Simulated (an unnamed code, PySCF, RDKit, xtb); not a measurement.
**ZnNH3F+: from the formula to a structure**

Given the formula ZnNH3F+ (charge +1) and nothing else, which arrangement of the atoms is the most stable in the gas at 600 K, and what are its properties?

Plan: many cheap relaxations first (GFN2-xTB), then density-functional screening, relaxation at PBE0-D3(BJ)/def2-SVP, vibrations and a final energy. The numbers are computed, not measured.

7 further runs of the same task are left out: 7 set aside as unsound or not needed.

## Step 1: Possible bonding patterns

A program enumerates the bonding patterns with one Lewis structure each (two rings at most, one unusual centre or charged pair), with their diastereomers. O–O, O–halogen and N–halogen bonds and N–N–N chains are not drawn. That gives 1 candidate.

```
label         SMILES     spin
 c847  [NH3+][Zn][F]  singlet
```

Candidates are built by distance geometry, with a force field where one applies, in up to four conformers (letters a to d). 3 starts with atoms placed at random are added, to find patterns that the rules miss.

## Step 2: Search with GFN2-xTB

All 4 starts are relaxed the same way. One of them, c714 (atoms placed at random), in full:

File start.xyz:

```xyz
6
c714
F     -1.326010    -1.537310    -0.560860
N      1.070340    -1.186660    -0.631360
Zn     0.081990    -0.352800     1.092920
H      1.219120    -1.139230     1.200920
H      1.095340     1.128190    -0.134510
H      0.112660    -1.681540     0.253000
```

The run is started by

```sh
xtb start.xyz --gfn 2 --opt --chrg 1
```

The program printed (excerpt; [...] marks lines left out):

```text
* xtb version 6.7.1
[...]
          :  # basis functions                  15          :
[...]
          :  # electrons                        16          :
[...]
          :  Hamiltonian                  GFN2-xTB          :
[...]
          :  net charge                          1          :
          :  unpaired electrons                  0          :
[...]
   *** convergence criteria satisfied after 26 iterations ***
[...]
   *** GEOMETRY OPTIMIZATION CONVERGED AFTER 38 ITERATIONS ***
[...]
   *** convergence criteria satisfied after 3 iterations ***
[...]
         ::                     SUMMARY                     ::
         :::::::::::::::::::::::::::::::::::::::::::::::::::::
         :: total energy              -9.272020132976 Eh    ::
         :: gradient norm              0.000395940109 Eh/a0 ::
         :: HOMO-LUMO gap              3.660269285457 eV    ::
         ::.................................................::
         :: SCC energy                -9.326705003424 Eh    ::
         :: -> isotropic ES            0.206097747056 Eh    ::
         :: -> anisotropic ES         -0.009880735647 Eh    ::
         :: -> anisotropic XC          0.000906008882 Eh    ::
         :: -> dispersion             -0.001323416908 Eh    ::
         :: repulsion energy           0.054684870448 Eh    ::
         :: add. restraining           0.000000000000 Eh    ::
         :: total charge               1.000000000000 e     ::
         :::::::::::::::::::::::::::::::::::::::::::::::::::::
[...]
         8        2.0000           -0.7021098             -19.1054 (HOMO)
         9                         -0.5675974             -15.4451 (LUMO)
[...]
     #   Z          covCN         q      C6AA      α(0)
     1   9          0.676    -0.116    10.419     3.811
     2   7          3.333    -0.221    25.820     7.547
     3  30          1.432     0.440   119.730    21.375
     4   1          0.859     0.299     0.716     1.325
     5   1          0.859     0.299     0.715     1.325
     6   1          0.859     0.299     0.716     1.326
[...]
     #   Z sym  total        # sym  WBO       # sym  WBO       # sym  WBO
 ---------------------------------------------------------------------------
     1   9      1.351 --     3      1.109     2      0.240
     2   7      3.609 --     5      0.893     4      0.893     6      0.893
                             3      0.689     1      0.240
     3  30      1.841 --     1      1.109     2      0.689
     4   1      0.910 --     2      0.893
     5   1      0.910 --     2      0.893
     6   1      0.911 --     2      0.893
 ---------------------------------------------------------------------------
[...]
molecular dipole:
                 x           y           z       tot (Debye)
 q only:        1.910      -1.328       0.328
   full:        2.252      -1.273       0.310       6.622
molecular quadrupole (traceless):
[...]
          | TOTAL ENERGY               -9.272020132976 Eh   |
          | GRADIENT NORM               0.000395940109 Eh/α |
          | HOMO-LUMO GAP               3.660269285457 eV   |
           -------------------------------------------------
[...]
```

## Step 3: The minima found

4 of the 4 relaxations converged; 2 ended on a minimum already found. 2 distinct structures remain:

```
label             start     SMILES after     spin  energy (kcal/mol)
c847a  drawn and random    [NH3+][Zn][F]  singlet                0.0
 c740            random  [NH2][Zn][FH] ‡  singlet               25.9
```

‡ marks the bonded skeleton alone, with all bonds drawn single: no Lewis structure was assigned that passes a check against the bond lengths.

## Step 4: Screening with a density functional

A choice of the minima (the low ones first, few conformers of a pattern, up to a cap) and the lowest that fell apart get a single point at r2SCAN-D4/def2-SVP on the tight-binding geometry, and one at HF/STO-3G for comparison. The lowest singlets are also tried as triplets at the same geometry (label ending in t). The first, c847a:

File input.yaml:

```yaml
crystal:
  periodic: [false, false, false]
  atoms:
    - symbol: F
      position_ang: [-4.265260, -2.408112, -2.212212]
    - symbol: N
      position_ang: [-1.616076, -2.052103, 0.316658]
    - symbol: Zn
      position_ang: [-3.059743, -2.237220, -1.074193]
    - symbol: H
      position_ang: [-1.358930, -2.959721, 0.723726]
    - symbol: H
      position_ang: [-1.909293, -1.446465, 1.093119]
    - symbol: H
      position_ang: [-0.757374, -1.644357, -0.073723]
basis:
  gaussian:
    orbitals: def2-SVP
total_charge: 1
hamiltonian:
  xc: {name: r2SCAN}
  dispersion: d4
scf:
  lower_state_search: off
```

The run is started by

```sh
dft run input.yaml --threads 1 --pin off --max-ram 2610MiB --events-out events.jsonl --progress --plain --runs-dir runs
```

The program printed (excerpt; [...] marks lines left out):

```text
Warning: RAYON_NUM_THREADS=1 ignored (pool sized by the plan → 1); use --threads N
Functional definition: r2SCAN
  name "r2SCAN"
[...]
852 factors; their error is unknown
[...]
mean field -52657.01408553 eV, -1935.1095754370 hartree, gradient 1.6e-6 eV, S^2 0.000000; 0 other end points of the search recorded, 0 dependent functions left out
reference -52657.01410658 eV, -1935.1095762108 hartree; 24, 24 occupied and 50, 50 virtual orbitals, 852 factors
Total energy: -52657.02644029 eV, -1935.1100294664 hartree
Checks for a lower state left out: stability, starts, cluster_reference, orbital_swaps, neighbouring_geometries, increment
```

Run time: 3 s. Hardware: 1 thread of Arm Neoverse N1, shared host.

Relative energies in kcal/mol, each column from its lowest structure that stays in one piece:

```
 label           SMILES     spin  GFN2-xTB  HF/STO-3G  r2SCAN-D4/def2-SVP
 c847a    [NH3+][Zn][F]  singlet       0.0        0.0                 0.0
  c740  [NH2][Zn][FH] ‡  singlet      25.9       35.0                44.3
 c740t  [NH2][Zn][FH] ‡  triplet         –          –                95.8
c847at    [NH3+][Zn][F]  triplet         –          –               147.3
```

‡ marks the bonded skeleton alone, with all bonds drawn single: no Lewis structure was assigned that passes a check against the bond lengths.

## Step 5: Third filter: density-functional geometries

3 candidates are relaxed at PBE0-D3(BJ)/def2-SVP (chosen among the lowest in one piece, with other spins of them). The first, c847a:

input.yaml: that of step 4 with these lines changed.

```diff
@@ -5,3 +5,3 @@
       position_ang: [-4.265260, -2.408112, -2.212212]
-    - symbol: N
+    - symbol: "N"
       position_ang: [-1.616076, -2.052103, 0.316658]
@@ -16,9 +16,6 @@
 basis:
-  gaussian:
-    orbitals: def2-SVP
+  gaussian: {orbitals: def2-SVP}
+hamiltonian: {xc: {name: PBE0}, dispersion: d3bj}
 total_charge: 1
-hamiltonian:
-  xc: {name: r2SCAN}
-  dispersion: d4
-scf:
-  lower_state_search: off
+relax: {f_tol: 0.003}
+scf: {lower_state_search: off}
```

The run is started by

```sh
dft run input.yaml --threads 1 --pin off --max-ram 2610MiB --events-out events.jsonl --progress --plain --runs-dir runs
```

The program printed (excerpt; [...] marks lines left out):

```text
Warning: RAYON_NUM_THREADS=1 ignored (pool sized by the plan → 1); use --threads N
[...]
Functional definition: PBE0
  name "PBE0"
[...]
773 factors; integrals over basis functions are off by at most 3.2e-4 eV
[...]
mean field -52648.33418943 eV, -1934.7905951390 hartree, gradient 1.8e-6 eV, S^2 0.000000; 0 other end points of the search recorded, 0 dependent functions left out
[...]
reference -52648.33423109 eV, -1934.7905966698 hartree; 24, 24 occupied and 50, 50 virtual orbitals, 773 factors
relax step   1: F+E_penalty+E_count = -52648.39665107 eV  Δ(F+E_penalty+E_count) = +0.000e0 eV  max|allowed force component| = 1.532e0 eV/Å  Δτ_max = 0.0000 Å  (15 SCF iters, accepted)
[...]
relax step   4: F+E_penalty+E_count = -52648.45084247 eV  Δ(F+E_penalty+E_count) = -1.755e-3 eV  max|allowed force component| = 1.207e-2 eV/Å  Δτ_max = 0.0158 Å  (14 SCF iters, accepted)
[...]
relax step   5: F+E_penalty+E_count = -52648.45084710 eV  Δ(F+E_penalty+E_count) = -4.633e-6 eV  max|allowed force component| = 8.395e-4 eV/Å  Δτ_max = 0.0004 Å  (12 SCF iters, accepted)
Total energy: -52648.45088890 eV, -1934.7948837655 hartree
Atom 0 at    -4.263546    -2.403155    -2.217705 Å, force    -0.000380     0.000065    -0.000528 eV/Å
Atom 1 at    -1.632664    -2.054671     0.301609 Å, force     0.000839     0.000209     0.000665 eV/Å
Atom 2 at    -3.034628    -2.240192    -1.041172 Å, force     0.000470    -0.000136     0.000730 eV/Å
Atom 3 at    -1.359701    -2.953096     0.721265 Å, force    -0.000286    -0.000003    -0.000267 eV/Å
Atom 4 at    -1.908395    -1.449942     1.086506 Å, force    -0.000288    -0.000072    -0.000300 eV/Å
Atom 5 at    -0.767743    -1.646922    -0.077128 Å, force    -0.000354    -0.000063    -0.000300 eV/Å
Dipole moment:     1.326337     0.175736     1.270019 e Å
Checks for a lower state left out: stability, starts, cluster_reference, orbital_swaps, neighbouring_geometries, increment
```

Run time: 16 s. Hardware: 1 thread of Arm Neoverse N1, shared host.

Energy change by step (eV): 0.0000, -0.0413, -0.0524, -0.0542, -0.0542.

After the run. Bond lengths: F1–Zn3 1.709 Å, N2–Zn3 1.950 Å, N2–H4 1.028 Å, N2–H5 1.028 Å, N2–H6 1.028 Å. Angles: F1–Zn3–N2 180.0°, Zn3–N2–H4 112.9°, Zn3–N2–H5 112.9°, Zn3–N2–H6 112.9°, H4–N2–H5 105.9°, H4–N2–H6 105.9°, H5–N2–H6 105.9°.

## Step 6: After refinement

```
label     spin  r2SCAN-D4/def2-SVP (kcal/mol)  PBE0-D3(BJ)/def2-SVP, relaxed (kcal/mol)     time                            note
c847a  singlet                            0.0                                       0.0     16 s                                
 c740  singlet                           44.3                                      41.9     43 s                                
c740t  triplet                           95.8                                      69.9  5.4 min  rearranged to [FH].[NH2][Zn] ‡
```

‡ marks the bonded skeleton alone, with all bonds drawn single: no Lewis structure was assigned that passes a check against the bond lengths.

c847a: Bond lengths: F1–Zn3 1.709 Å, N2–Zn3 1.950 Å, N2–H4 1.028 Å, N2–H5 1.028 Å, N2–H6 1.028 Å. Angles: F1–Zn3–N2 180.0°, Zn3–N2–H4 112.9°, Zn3–N2–H5 112.9°, Zn3–N2–H6 112.9°, H4–N2–H5 105.9°, H4–N2–H6 105.9°, H5–N2–H6 105.9°.

c740: Bond lengths: F1–Zn3 1.971 Å, N2–Zn3 1.802 Å, F1–H4 0.941 Å, N2–H5 1.022 Å, N2–H6 1.022 Å. Angles: F1–Zn3–N2 164.5°, Zn3–F1–H4 138.9°, Zn3–N2–H5 113.6°, Zn3–N2–H6 113.6°, H5–N2–H6 107.7°.

c740t: Bond lengths: N2–Zn3 2.108 Å, F1–H4 0.933 Å, N2–H5 1.031 Å, N2–H6 1.030 Å. Angles: Zn3–N2–H5 124.4°, Zn3–N2–H6 126.8°, H5–N2–H6 108.7°.

## Step 7: Harmonic analysis of the finalists

The lowest few in one piece go on as finalists. Harmonic vibrations at PBE0-D3(BJ)/def2-SVP test each finalist and give the zero-point energy and the thermal terms. The first, c847a:

File input.yaml:

```yaml
crystal:
  periodic: [false, false, false]
  atoms:
    - {symbol: F, position_ang: [-4.263546, -2.403155, -2.217705]}
    - {symbol: N, position_ang: [-1.632664, -2.054671, 0.301609]}
    - {symbol: Zn, position_ang: [-3.034628, -2.240192, -1.041172]}
    - {symbol: H, position_ang: [-1.359701, -2.953096, 0.721265]}
    - {symbol: H, position_ang: [-1.908395, -1.449942, 1.086506]}
    - {symbol: H, position_ang: [-0.767743, -1.646922, -0.077128]}
basis:
  gaussian:
    orbitals: def2-SVP
scf:
  lower_state_search: "off"
phonons: {}
total_charge: 1
hamiltonian:
  xc: pbe0
  dispersion: d3bj
```

The run is started by

```sh
dft run input.yaml --threads 1 --pin off --max-ram 2610MiB --events-out events.jsonl --progress --plain --runs-dir runs
```

The program printed (excerpt; [...] marks lines left out):

```text
Warning: RAYON_NUM_THREADS=1 ignored (pool sized by the plan → 1); use --threads N
Functional definition: PBE0
  name "PBE0"
[...]
775 factors; integrals over basis functions are off by at most 2.7e-4 eV
[...]
mean field -52648.38816184 eV, -1934.7925785884 hartree, gradient 9.0e-6 eV, S^2 0.000000; 0 other end points of the search recorded, 0 dependent functions left out
[...]
reference -52648.38820364 eV, -1934.7925801246 hartree; 24, 24 occupied and 50, 50 virtual orbitals, 775 factors
[...]
775 factors; integrals over basis functions are off by at most 2.7e-4 eV
mean field -52648.38810508 eV, -1934.7925765024 hartree, gradient 9.4e-7 eV, S^2 0.000000; 0 other end points of the search recorded, 0 dependent functions left out
[...]
reference -52648.38814686 eV, -1934.7925780381 hartree; 24, 24 occupied and 50, 50 virtual orbitals, 775 factors
[...]
775 factors; integrals over basis functions are off by at most 2.7e-4 eV
[...]
reference -52648.38817190 eV, -1934.7925789580 hartree; 24, 24 occupied and 50, 50 virtual orbitals, 775 factors
Total energy: -52648.45089226 eV, -1934.7948838888 hartree
Atom 0 at    -4.263546    -2.403155    -2.217705 Å, force    -0.000385     0.000064    -0.000533 eV/Å
Atom 1 at    -1.632664    -2.054671     0.301609 Å, force     0.000837     0.000231     0.000635 eV/Å
Atom 2 at    -3.034628    -2.240192    -1.041172 Å, force     0.000485    -0.000134     0.000748 eV/Å
Atom 3 at    -1.359701    -2.953096     0.721265 Å, force    -0.000278    -0.000025    -0.000261 eV/Å
Atom 4 at    -1.908395    -1.449942     1.086506 Å, force    -0.000294    -0.000065    -0.000296 eV/Å
Atom 5 at    -0.767743    -1.646922    -0.077128 Å, force    -0.000365    -0.000072    -0.000294 eV/Å
Dipole moment:     1.326338     0.175736     1.270018 e Å
Vibrations: 112.30 112.31 474.31 755.16 755.19 760.08 1362.84 1620.64 1620.65 3439.63 3532.87 3532.89 cm⁻¹, zero-point energy 1.120747 eV
Checks for a lower state left out: stability, starts, cluster_reference, orbital_swaps, neighbouring_geometries, increment
```

It took 97 s on 1 thread of Arm Neoverse N1, shared host.

## Step 8: Thermal terms of the finalists

At 600 K and 1 atm, ideal gas, rigid rotor and harmonic oscillator:

```
label            SMILES     spin  point group  lowest mode (cm⁻¹)  zero-point (kcal/mol)  G − E (kcal/mol)
c847a     [NH3+][Zn][F]  singlet          C3v                 112                   25.8             -13.2
 c740   [NH2][Zn][FH] ‡  singlet           Cs                  81                   22.5             -21.1
c740t  [FH].[NH2][Zn] ‡  triplet           Cs                  91                   21.5             -25.1
```

‡ marks the bonded skeleton alone, with all bonds drawn single: no Lewis structure was assigned that passes a check against the bond lengths.

## Step 9: Energies at the top level

Single points at CCSD(T)/def2-TZVP on the refined geometries decide the order.

c847a, CCSD(T)/def2-TZVP:

File input.yaml:

```yaml
basis:
  gaussian:
    orbitals: def2-TZVP
crystal:
  periodic: [false, false, false]
  atoms:
    - {symbol: F, position_ang: [-4.263546, -2.403155, -2.217705]}
    - {symbol: "N", position_ang: [-1.632664, -2.054671, 0.301609]}
    - {symbol: Zn, position_ang: [-3.034628, -2.240192, -1.041172]}
    - {symbol: H, position_ang: [-1.359701, -2.953096, 0.721265]}
    - {symbol: H, position_ang: [-1.908395, -1.449942, 1.086506]}
    - {symbol: H, position_ang: [-0.767743, -1.646922, -0.077128]}
total_charge: 1
correlation:
  method: ccsd_t
  frozen_orbitals: {Zn: 5, F: 1, H: 0, "N": 1}
```

The run is started by

```sh
dft run input.yaml --threads 1 --pin off --max-ram 2610MiB --events-out events.jsonl --progress --plain --runs-dir runs
```

The program printed (excerpt; [...] marks lines left out):

```text
Warning: RAYON_NUM_THREADS=1 ignored (pool sized by the plan → 1); use --threads N
Functional definition: HF
  name "HF"
[...]
963 factors; integrals over basis functions are off by at most 9.8e-4 eV
[...]
mean field -52608.21430490 eV, -1933.3162165768 hartree, gradient 2.4e-6 eV, S^2 0.000000; 0 other end points of the search recorded, 0 dependent functions left out
7 core orbitals not correlated: weight in the atoms' cores, before any rotation towards them, 1.000 or more for the frozen orbitals, at most 0.000 for the correlated occupied ones
reference -52608.21430490 eV, -1933.3162165768 hartree; 17, 17 occupied and 104, 104 virtual orbitals, 963 factors
second order -30.65419805 eV of doubles, -0.00000000 eV of singles
cycle   1  -27.49499654 eV  change     3.2e0 eV  update   1.6e-1
[...]
cycle  12  -28.80280904 eV  change    1.0e-5 eV  update   5.6e-6
perturbative correction -0.68648915 eV, -0.0252280111 hartree
Total energy: -52637.70360310 eV, -1934.3999282969 hartree
```

It took 89 s on 1 thread of Arm Neoverse N1, shared host; peak memory 0.79 GiB.

## Step 10: c740 at CCSD(T)/def2-TZVP

File input.yaml:

```yaml
crystal:
  periodic: [false, false, false]
  atoms:
    - {symbol: F, position_ang: [1.411769, -0.597755, -0.865189]}
    - {symbol: N, position_ang: [-1.864668, 0.343243, 0.669948]}
    - {symbol: Zn, position_ang: [-0.222888, 0.134907, -0.043481]}
    - {symbol: H, position_ang: [2.257613, -0.299256, -1.148415]}
    - {symbol: H, position_ang: [-2.462766, 0.981440, 0.140870]}
    - {symbol: H, position_ang: [-1.851059, 0.662731, 1.640869]}
basis:
  gaussian:
    orbitals: def2-TZVP
total_charge: 1
correlation:
  method: ccsd_t
  frozen_orbitals: {Zn: 5, F: 1, H: 0, "N": 1}
```

The run is started by

```sh
dft run input.yaml --threads 1 --pin off --max-ram 2610MiB --events-out events.jsonl --progress --plain --runs-dir runs
```

The program printed (excerpt; [...] marks lines left out):

```text
Warning: RAYON_NUM_THREADS=1 ignored (pool sized by the plan → 1); use --threads N
Functional definition: HF
  name "HF"
[...]
963 factors; integrals over basis functions are off by at most 1.1e-3 eV
[...]
mean field -52606.32960443 eV, -1933.2469551120 hartree, gradient 2.5e-6 eV, S^2 0.000000; 0 other end points of the search recorded, 0 dependent functions left out
7 core orbitals not correlated: weight in the atoms' cores, before any rotation towards them, 1.000 or more for the frozen orbitals, at most 0.000 for the correlated occupied ones
reference -52606.32960443 eV, -1933.2469551120 hartree; 17, 17 occupied and 104, 104 virtual orbitals, 963 factors
second order -30.74849456 eV of doubles, -0.00000000 eV of singles
cycle   1  -27.60473074 eV  change     3.1e0 eV  update   1.5e-1
[...]
cycle  14  -28.87649414 eV  change    1.5e-5 eV  update   3.0e-6
perturbative correction -0.70548961 eV, -0.0259262649 hartree
Total energy: -52635.91158818 eV, -1934.3340729634 hartree
```

Wall time 95 s (1 thread of Arm Neoverse N1, shared host); peak memory 0.79 GiB.

## Step 11: The ranking

Energies in kcal/mol from c847a; G adds the thermal terms to the CCSD(T)/def2-TZVP energy.

```
label            SMILES     spin  PBE0-D3(BJ)/def2-SVP  HF/def2-TZVP  MP2/def2-TZVP  CCSD(T)/def2-TZVP     G  share at equilibrium     T1
c847a     [NH3+][Zn][F]  singlet                   0.0           0.0            0.0                0.0   0.0               100.0 %  0.016
 c740   [NH2][Zn][FH] ‡  singlet                  41.9          43.5           41.3               41.3  33.5               < 0.1 %  0.016
c740t  [FH].[NH2][Zn] ‡  triplet                  69.9          42.8           79.0               73.8  61.9               < 0.1 %  0.012
```

‡ marks the bonded skeleton alone, with all bonds drawn single: no Lewis structure was assigned that passes a check against the bond lengths.

Lowest found: c847a, `[NH3+][Zn][F]`, a singlet of point group C3v. Bond lengths: F1–Zn3 1.709 Å, N2–Zn3 1.950 Å, N2–H4 1.028 Å, N2–H5 1.028 Å, N2–H6 1.028 Å. Angles: F1–Zn3–N2 180.0°, Zn3–N2–H4 112.9°, Zn3–N2–H5 112.9°, Zn3–N2–H6 112.9°, H4–N2–H5 105.9°, H4–N2–H6 105.9°, H5–N2–H6 105.9°.

```xyz
6

F    -4.2635   -2.4032   -2.2177
N    -1.6327   -2.0547    0.3016
Zn   -3.0346   -2.2402   -1.0412
H    -1.3597   -2.9531    0.7213
H    -1.9084   -1.4499    1.0865
H    -0.7677   -1.6469   -0.0771
```

(Part 1 of 2 ends here.)
